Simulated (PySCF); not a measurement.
# How the numerical set-up moves the result for KC⁻ (triplet), part 3 of 3

PySCF 2.14.0; each run moves one setting of the base script, with the edits that it forces. The steps go on from the part before.

### Step 5. 6-311g**

Run 3 changes basis set: sto-3g → 6-311g**.

input.py reads:

```python
from pyscf import gto, scf, mcscf, mrpt

mol = gto.M(
    atom='K 0 0 0; C 0 0 3.168',
    basis='6-311g**',
    charge=-1,
    spin=2,
    verbose=4,
)
mf = scf.ROHF(mol)
mf.kernel()
mc = mcscf.CASSCF(mf, 6, 6)
mc.kernel()
mc.analyze()
mrpt.NEVPT(mc).kernel()
mf.dip_moment()
print('orbital energies (hartree):', mf.mo_energy[..., max(0, mol.nelec[1]-3):mol.nelec[0]+3].round(4))
```

Run with:

```console
$ OMP_NUM_THREADS=1 python input.py
```

Log:

```text
[lines on the frontier levels of each cycle are left out]
[... 14 set-up lines left out, the same as in an earlier log ...]
number of shells = 25
number of NR pGTOs = 98
number of NR cGTOs = 57
basis = 6-311g**
[... 18 set-up lines left out, the same as in an earlier log ...]
init E= -636.345002176758
cycle= 1 E= -636.746681084141  delta_E= -0.402  |g|= 0.239  |ddm|= 0.939

cycle= 2 E= -636.752137784124  delta_E= -0.00546  |g|= 0.285  |ddm|= 1.13
cycle= 3 E= -636.805127668445  delta_E= -0.053  |g|= 0.075  |ddm|= 0.524
cycle= 4 E= -636.781985112823  delta_E= 0.0231  |g|= 0.135  |ddm|= 0.635
cycle= 5 E= -636.818687732719  delta_E= -0.0367  |g|= 0.0308  |ddm|= 0.45
cycle= 6 E= -636.820037084152  delta_E= -0.00135  |g|= 0.0297  |ddm|= 0.223
cycle= 7 E= -636.822604536838  delta_E= -0.00257  |g|= 0.00613  |ddm|= 0.119
cycle= 8 E= -636.822743802523  delta_E= -0.000139  |g|= 0.00577  |ddm|= 0.0905
cycle= 9 E= -636.822824682161  delta_E= -8.09e-05  |g|= 0.002  |ddm|= 0.0559
cycle= 10 E= -636.822829749754  delta_E= -5.07e-06  |g|= 0.00176  |ddm|= 0.0337
cycle= 11 E= -636.8228389452  delta_E= -9.2e-06  |g|= 0.000666  |ddm|= 0.0114
cycle= 12 E= -636.822840460292  delta_E= -1.52e-06  |g|= 0.000217  |ddm|= 0.0054
cycle= 13 E= -636.822840635418  delta_E= -1.75e-07  |g|= 1.53e-05  |ddm|= 0.00197
cycle= 14 E= -636.822840636343  delta_E= -9.25e-10  |g|= 3.46e-06  |ddm|= 0.000213
Extra cycle  E= -636.822840636349  delta_E= -6.14e-12  |g|= 1.64e-06  |ddm|= 8.78e-06
converged SCF energy = -636.822840636349

******** <class 'pyscf.mcscf.mc1step.CASSCF'> ********
CAS (4e+2e, 6o), ncore = 10, nvir = 41
max_cycle_macro = 50
max_cycle_micro = 4
conv_tol = 1e-07
conv_tol_grad = None
orbital rotation max_stepsize = 0.02
orbital rotation threshold for CI restart = 0.01
augmented hessian ah_max_cycle = 30
augmented hessian ah_conv_tol = 1e-12
augmented hessian ah_linear dependence = 1e-14
augmented hessian ah_level shift = 1e-08
augmented hessian ah_start_tol = 2.5
augmented hessian ah_start_cycle = 3
augmented hessian ah_grad_trust_region = 3
kf_trust_region = 3
kf_interval = 4
ci_response_space = 4
ci_grad_trust_region = 3
with_dep4 0
natorb = False
canonicalization = True
sorting_mo_energy = False
ao2mo_level = 2
internal_rotation = False
******** <class 'pyscf.fci.direct_spin1.FCISolver'> ********
max. cycles = 50
conv_tol = 1e-08
davidson only = False
linear dependence = 1e-12
level shift = 0.001
max iter space = 12
nroots = 1
pspace_size = 400
spin = None
CASCI E = -636.827287897452  S^2 = 2.0000000
Set conv_tol_grad to 0.000316228
macro iter   1 ( 21 JK    4 micro), CASSCF E = -636.834257899835  dE = -6.97000238e-03  S^2 = 2.0000000
               |grad[o]|=0.0098  |grad[c]|=0.00642  |ddm|=0.125  |maxRot[o]|=0.315
macro iter   2 ( 21 JK    4 micro), CASSCF E = -636.836523378003  dE = -2.26547817e-03  S^2 = 2.0000000
               |grad[o]|=0.0098  |grad[c]|=0.00552  |ddm|=0.0129  |maxRot[o]|=0.235
macro iter   3 ( 17 JK    4 micro), CASSCF E = -636.836543213131  dE = -1.98351281e-05  S^2 = 2.0000000
               |grad[o]|=0.00202  |grad[c]|=0.000561  |ddm|=0.00282  |maxRot[o]|=0.0274
macro iter   4 (  7 JK    2 micro), CASSCF E = -636.836554615976  dE = -1.14028441e-05  S^2 = 2.0000000
               |grad[o]|=0.000455  |grad[c]|=0.00182  |ddm|=0.000508  |maxRot[o]|=0.061
macro iter   5 (  3 JK    1 micro), CASSCF E = -636.836554632956  dE = -1.69809482e-08  S^2 = 2.0000000
               |grad[o]|=0.00011  |grad[c]|=1.17e-05  |ddm|=6.24e-05  |maxRot[o]|=0.000936
1-step CASSCF converged in   5 macro ( 69 JK  15 micro) steps
CASSCF canonicalization
Density matrix diagonal elements [1.99887804 1.7971252  1.00273261 1.00273261 0.09926577 0.09926578]
CASSCF energy = -636.836554632956
CASCI E = -636.836554632956  E(CI) = -6.14389238586466  S^2 = 2.0000000
Natural occ [1.99895699 1.79704625 1.00279369 1.00279369 0.0992047  0.09920468]
Natural orbital (expansion on meta-Lowdin AOs) in CAS space
               #1        #2        #3        #4        #5
0 K 1s          -0.00027  -0.00126   0.00000  -0.00000  -0.00000
0 K 2s           0.00164   0.00692  -0.00000   0.00000   0.00000
0 K 3s           0.00458   0.01767  -0.00000   0.00000   0.00000
0 K 4s           0.11196   0.92248  -0.00000   0.00001   0.00001
0 K 5s          -0.00222   0.14353   0.00000   0.00000   0.00001
0 K 6s          -0.00159   0.11761   0.00000   0.00000   0.00001
0 K 7s           0.00054  -0.03513  -0.00000  -0.00000  -0.00000
0 K 8s          -0.00038   0.02666   0.00000   0.00000   0.00000
0 K 2px         -0.00000   0.00000   0.00000   0.00000   0.00012
0 K 2py         -0.00000  -0.00000  -0.00000   0.00000  -0.00001
0 K 2pz          0.00002   0.00002  -0.00000  -0.00000  -0.00000
0 K 3px         -0.00000  -0.00000   0.00066   0.00002   0.00237
0 K 3py         -0.00000   0.00000  -0.00002   0.00066  -0.00019
0 K 3pz         -0.01145   0.00266  -0.00000  -0.00000  -0.00000
0 K 4px          0.00000  -0.00000  -0.04180  -0.00105  -0.99137
0 K 4py          0.00000   0.00001   0.00105  -0.04180   0.07867
0 K 4pz         -0.01330   0.09017   0.00000   0.00000  -0.00002
0 K 5px          0.00000   0.00000   0.00014   0.00000   0.00243
0 K 5py          0.00000   0.00000  -0.00000   0.00014  -0.00019
0 K 5pz          0.00032  -0.04521   0.00000  -0.00000   0.00001
0 K 6px          0.00000   0.00000  -0.00153  -0.00004  -0.02313
0 K 6py          0.00000   0.00000   0.00004  -0.00153   0.00184
0 K 6pz          0.00053  -0.07245   0.00000  -0.00000   0.00001
0 K 7px          0.00000  -0.00000   0.00062   0.00002   0.00095
0 K 7py         -0.00000  -0.00000  -0.00002   0.00062  -0.00008
0 K 7pz         -0.00047   0.01953  -0.00000   0.00000  -0.00000
0 K 8px          0.00000   0.00000  -0.00001  -0.00000   0.00842
0 K 8py          0.00000   0.00000   0.00000  -0.00001  -0.00067
0 K 8pz          0.00029  -0.01882   0.00000  -0.00000   0.00000
0 K 3dxy        -0.00000  -0.00000   0.00000   0.00000   0.00000
0 K 3dyz         0.00000   0.00000  -0.00022   0.00871  -0.00003
0 K 3dz^2        0.00498   0.00653  -0.00000  -0.00000  -0.00000
0 K 3dxz         0.00000   0.00000   0.00871   0.00022   0.00032
0 K 3dx2-y2      0.00000   0.00000   0.00000  -0.00000   0.00000
0 K 4dxy        -0.00000  -0.00000   0.00000   0.00000   0.00000
0 K 4dyz        -0.00000   0.00000  -0.00020   0.00796   0.00014
0 K 4dz^2        0.00378   0.00519  -0.00000  -0.00000  -0.00000
0 K 4dxz        -0.00000   0.00000   0.00796   0.00020  -0.00171
0 K 4dx2-y2      0.00000   0.00000   0.00000  -0.00000   0.00000
1 C 1s           0.01362   0.00018  -0.00000  -0.00000   0.00000
1 C 2s          -0.99270   0.09819  -0.00000   0.00000   0.00000
1 C 3s          -0.03670   0.06209   0.00000   0.00000  -0.00000
[... 275 lines left out ...]
spop of 0 K 4s          0.00008
spop of 0 K 5s         -0.00000
spop of 0 K 6s         -0.00000
spop of 0 K 7s         -0.00000
spop of 0 K 8s         -0.00000
spop of 0 K 2px         0.00000
spop of 0 K 2py         0.00000
spop of 0 K 2pz         0.00000
spop of 0 K 3px         0.00000
spop of 0 K 3py         0.00000
spop of 0 K 3pz         0.00000
spop of 0 K 4px         0.00266
spop of 0 K 4py         0.00266
spop of 0 K 4pz        -0.00000
spop of 0 K 5px         0.00000
spop of 0 K 5py         0.00000
spop of 0 K 5pz        -0.00000
spop of 0 K 6px         0.00000
spop of 0 K 6py         0.00000
spop of 0 K 6pz        -0.00000
spop of 0 K 7px         0.00000
spop of 0 K 7py         0.00000
spop of 0 K 7pz        -0.00000
spop of 0 K 8px         0.00000
spop of 0 K 8py         0.00000
spop of 0 K 8pz        -0.00000
spop of 0 K 3dxy        0.00000
spop of 0 K 3dyz        0.00008
spop of 0 K 3dz^2       0.00000
spop of 0 K 3dxz        0.00008
spop of 0 K 3dx2-y2     0.00000
spop of 0 K 4dxy        0.00000
spop of 0 K 4dyz        0.00006
spop of 0 K 4dz^2       0.00000
spop of 0 K 4dxz        0.00006
spop of 0 K 4dx2-y2     0.00000
spop of 1 C 1s          0.00000
spop of 1 C 2s          0.00060
spop of 1 C 3s         -0.00000
spop of 1 C 4s         -0.00000
spop of 1 C 2px         0.99239
spop of 1 C 2py         0.99239
spop of 1 C 2pz        -0.00000
spop of 1 C 3px         0.00436
spop of 1 C 3py         0.00436
spop of 1 C 3pz        -0.00000
spop of 1 C 4px         0.00011
spop of 1 C 4py         0.00011
spop of 1 C 4pz         0.00000
spop of 1 C 3dxy        0.00000
spop of 1 C 3dyz        0.00001
spop of 1 C 3dz^2       0.00000
spop of 1 C 3dxz        0.00001
spop of 1 C 3dx2-y2     0.00000
Mulliken atomic spins:
spin of  0K =      0.00568
spin of  1C =      1.99432

******** <class 'pyscf.mrpt.nevpt2.NEVPT'> ********
NEVPT2 (4e+2e, 6o), ncore = 10, nvir = 41
root = 0
Natural occ [1.99895699 1.79704625 1.00279369 1.00279369 0.0992047  0.09920468]
Natural orbital (expansion on meta-Lowdin AOs) in CAS space
               #1        #2        #3        #4        #5
0 K 1s          -0.00027  -0.00126   0.00000  -0.00000  -0.00000
0 K 2s           0.00164   0.00692  -0.00000   0.00000   0.00000
0 K 3s           0.00458   0.01767  -0.00000   0.00000   0.00000
0 K 4s           0.11196   0.92248  -0.00000   0.00001   0.00001
0 K 5s          -0.00222   0.14353   0.00000   0.00000   0.00001
0 K 6s          -0.00159   0.11761   0.00000   0.00000   0.00001
0 K 7s           0.00054  -0.03513  -0.00000  -0.00000  -0.00000
0 K 8s          -0.00038   0.02666   0.00000   0.00000   0.00000
0 K 2px         -0.00000   0.00000   0.00000   0.00000   0.00012
0 K 2py         -0.00000  -0.00000  -0.00000   0.00000  -0.00001
0 K 2pz          0.00002   0.00002  -0.00000  -0.00000  -0.00000
0 K 3px         -0.00000  -0.00000   0.00066   0.00002   0.00237
0 K 3py         -0.00000   0.00000  -0.00002   0.00066  -0.00019
0 K 3pz         -0.01145   0.00266  -0.00000  -0.00000  -0.00000
0 K 4px          0.00000  -0.00000  -0.04180  -0.00105  -0.99137
0 K 4py          0.00000   0.00001   0.00105  -0.04180   0.07867
0 K 4pz         -0.01330   0.09017   0.00000   0.00000  -0.00002
0 K 5px          0.00000   0.00000   0.00014   0.00000   0.00243
0 K 5py          0.00000   0.00000  -0.00000   0.00014  -0.00019
0 K 5pz          0.00032  -0.04521   0.00000  -0.00000   0.00001
0 K 6px          0.00000   0.00000  -0.00153  -0.00004  -0.02313
0 K 6py          0.00000   0.00000   0.00004  -0.00153   0.00184
0 K 6pz          0.00053  -0.07245   0.00000  -0.00000   0.00001
0 K 7px          0.00000  -0.00000   0.00062   0.00002   0.00095
0 K 7py         -0.00000  -0.00000  -0.00002   0.00062  -0.00008
0 K 7pz         -0.00047   0.01953  -0.00000   0.00000  -0.00000
0 K 8px          0.00000   0.00000  -0.00001  -0.00000   0.00842
0 K 8py          0.00000   0.00000   0.00000  -0.00001  -0.00067
0 K 8pz          0.00029  -0.01882   0.00000  -0.00000   0.00000
0 K 3dxy        -0.00000  -0.00000   0.00000   0.00000   0.00000
0 K 3dyz         0.00000   0.00000  -0.00022   0.00871  -0.00003
0 K 3dz^2        0.00498   0.00653  -0.00000  -0.00000  -0.00000
0 K 3dxz         0.00000   0.00000   0.00871   0.00022   0.00032
0 K 3dx2-y2      0.00000   0.00000   0.00000  -0.00000   0.00000
0 K 4dxy        -0.00000  -0.00000   0.00000   0.00000   0.00000
0 K 4dyz        -0.00000   0.00000  -0.00020   0.00796   0.00014
0 K 4dz^2        0.00378   0.00519  -0.00000  -0.00000  -0.00000
0 K 4dxz        -0.00000   0.00000   0.00796   0.00020  -0.00171
0 K 4dx2-y2      0.00000   0.00000   0.00000  -0.00000   0.00000
1 C 1s           0.01362   0.00018  -0.00000  -0.00000   0.00000
1 C 2s          -0.99270   0.09819  -0.00000   0.00000   0.00000
1 C 3s          -0.03670   0.06209   0.00000   0.00000  -0.00000
1 C 4s           0.00761  -0.01307  -0.00000  -0.00000   0.00000
1 C 2px         -0.00000   0.00000   0.99638   0.02495  -0.04737
1 C 2py          0.00000  -0.00000  -0.02495   0.99638   0.00376
1 C 2pz          0.00611  -0.28499   0.00001   0.00004   0.00003
1 C 3px          0.00000  -0.00000  -0.06769  -0.00170  -0.07687
1 C 3py         -0.00000  -0.00000   0.00170  -0.06769   0.00610
1 C 3pz          0.00004   0.03414  -0.00000  -0.00000  -0.00001
1 C 4px         -0.00000   0.00000   0.01115   0.00028   0.04275
1 C 4py          0.00000   0.00000  -0.00028   0.01115  -0.00339
1 C 4pz          0.00057   0.00030   0.00000   0.00000   0.00000
1 C 3dxy         0.00000  -0.00000  -0.00000   0.00000   0.00000
1 C 3dyz         0.00000   0.00000   0.00007  -0.00284   0.00142
1 C 3dz^2       -0.00030   0.00018  -0.00000  -0.00000   0.00000
1 C 3dxz         0.00000   0.00000  -0.00284  -0.00007  -0.01791
1 C 3dx2-y2     -0.00000   0.00000   0.00000   0.00000   0.00000
               #6
0 K 1s           0.00000
0 K 2s          -0.00000
0 K 3s          -0.00000
0 K 4s          -0.00006
0 K 5s          -0.00007
0 K 6s          -0.00006
0 K 7s           0.00002
0 K 8s          -0.00001
0 K 2px          0.00001
0 K 2py          0.00012
0 K 2pz          0.00000
0 K 3px          0.00019
0 K 3py          0.00237
0 K 3pz          0.00000
0 K 4px         -0.07867
0 K 4py         -0.99137
0 K 4pz          0.00023
0 K 5px          0.00019
0 K 5py          0.00243
0 K 5pz         -0.00011
0 K 6px         -0.00184
0 K 6py         -0.02313
0 K 6pz         -0.00019
0 K 7px          0.00008
0 K 7py          0.00095
0 K 7pz          0.00006
0 K 8px          0.00067
0 K 8py          0.00842
0 K 8pz         -0.00005
0 K 3dxy         0.00000
0 K 3dyz         0.00032
0 K 3dz^2        0.00001
0 K 3dxz         0.00003
0 K 3dx2-y2     -0.00000
0 K 4dxy         0.00000
0 K 4dyz        -0.00171
0 K 4dz^2        0.00001
0 K 4dxz        -0.00014
0 K 4dx2-y2     -0.00000
1 C 1s          -0.00000
1 C 2s          -0.00001
1 C 3s           0.00002
1 C 4s          -0.00001
1 C 2px         -0.00376
1 C 2py         -0.04737
1 C 2pz         -0.00012
1 C 3px         -0.00610
1 C 3py         -0.07687
1 C 3pz          0.00003
1 C 4px          0.00339
1 C 4py          0.04275
1 C 4pz         -0.00001
1 C 3dxy         0.00000
1 C 3dyz        -0.01791
1 C 3dz^2        0.00000
1 C 3dxz        -0.00142
1 C 3dx2-y2     -0.00000
<CAS-nat-orb|mo-hf>  11     11       0.99884314
<CAS-nat-orb|mo-hf>  12     12       0.99540358
<CAS-nat-orb|mo-hf>  13     13       0.96100707
<CAS-nat-orb|mo-hf>  14     14       0.96100707
<CAS-nat-orb|mo-hf>  15     16       0.82447337
<CAS-nat-orb|mo-hf>  15     20       0.50267663
<CAS-nat-orb|mo-hf>  16     15       0.82447330
<CAS-nat-orb|mo-hf>  16     21       0.50267662
Sr    (-1)',   E = -0.02215470903769
Si    (+1)',   E = -0.00000348785400
Sijrs (0)  ,   E = -0.27471700707271
Sijr  (+1) ,   E = -0.00346049808371
Srsi  (-1) ,   E = -0.01275593319381
Srs   (-2) ,   E = -0.04310427439703
Sij   (+2) ,   E = -0.00005022707755
Sir   (0)' ,   E = -0.00312628886670
Nevpt2 Energy = -0.359372425583202

WARN: System has nonzero charge -1; the dipole moment is origin-dependent.
Location of origin: [0. 0. 0.]

Dipole moment(X, Y, Z, Debye):  0.00000, -0.00000,  2.13506
orbital energies (hartree): [-0.7982 -0.5524  0.0026  0.0227  0.0227  0.1267  0.1267  0.1387]
```

Wall time 2.1 s (1 thread of Intel Xeon 6975P-C, shared host).

Outcome: E(SCF) = -636.822841 Eh, 14 cycles, E(CAS) − E(SCF) = -0.01371 Eh, NEVPT2 = -0.35937 Eh.

Natural occupations of the active orbitals: 2.00, 1.80, 1.00, 1.00, 0.10, 0.10. 1 lie more than 0.1 from a whole number, so several configurations matter.

### Step 6. Side by side

What follows sums up all 3 parts.

| run | E(SCF) (hartree) | from base (eV) | cycles | functions | after the SCF |
| --- | --- | --- | --- | --- | --- |
| base | -630.104423 | 0 | 8 | 18 | NEVPT2 correlation -1.542 eV (from the SCF energy, the CASSCF gain included) |
| 6-31g | -636.782380 | -181.7165 | 14 | 26 | NEVPT2 correlation -1.159 eV (from the SCF energy, the CASSCF gain included) |
| 3-21g | -633.620673 | -95.6820 | 13 | 26 | NEVPT2 correlation -1.175 eV (from the SCF energy, the CASSCF gain included) |
| 6-311g** | -636.822841 | -182.8175 | 14 | 57 | NEVPT2 correlation -10.152 eV (from the SCF energy, the CASSCF gain included) |

Wall time on 1 thread of Intel Xeon 6975P-C, shared host, start-up included: base 0.86 s; 6-31g 1 s; 3-21g 1.3 s; 6-311g** 2.1 s.

In words: The largest comparable shift of the SCF energy, -182.817 eV, comes with the run “6-311g**”. 6-31g (26 functions) gives an energy 181.72 eV lower than sto-3g (18). 3-21g (26 functions) gives an energy 95.68 eV lower than sto-3g (18). 6-311g** (57 functions) gives an energy 182.82 eV lower than sto-3g (18).
